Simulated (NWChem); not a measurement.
System: imidazole (C3H4N2); SMILES c1c[nH]cn1

All runs: NWChem. Geometry: optimised at PBE0/def2-SVP.

Q: Taking Hartree-Fock/def2-TZVPP as the yardstick, which of these has the fewest basis functions while keeping “highest occupied level (eV)” within 0.05 eV of it: Hartree-Fock/def2-SVP; Hartree-Fock/def2-TZVP; Hartree-Fock/STO-3G; Hartree-Fock/def2-SVPD?

A: Hartree-Fock/def2-SVP (a larger set in the list lies outside the tolerance).
```
level                    basis functions  highest occupied level (eV)  relative time (rough)
-----------------------  ---------------  ---------------------------  ---------------------
Hartree-Fock/STO-3G                   29                        -7.19                      1
Hartree-Fock/def2-SVP                 90                        -8.72                      4
Hartree-Fock/def2-SVPD               132                        -8.77                     10
Hartree-Fock/def2-TZVP               179                        -8.68                     30
Hartree-Fock/def2-TZVPP              211                        -8.69                     50
```

The yardstick is one finite set, not the basis-set limit.
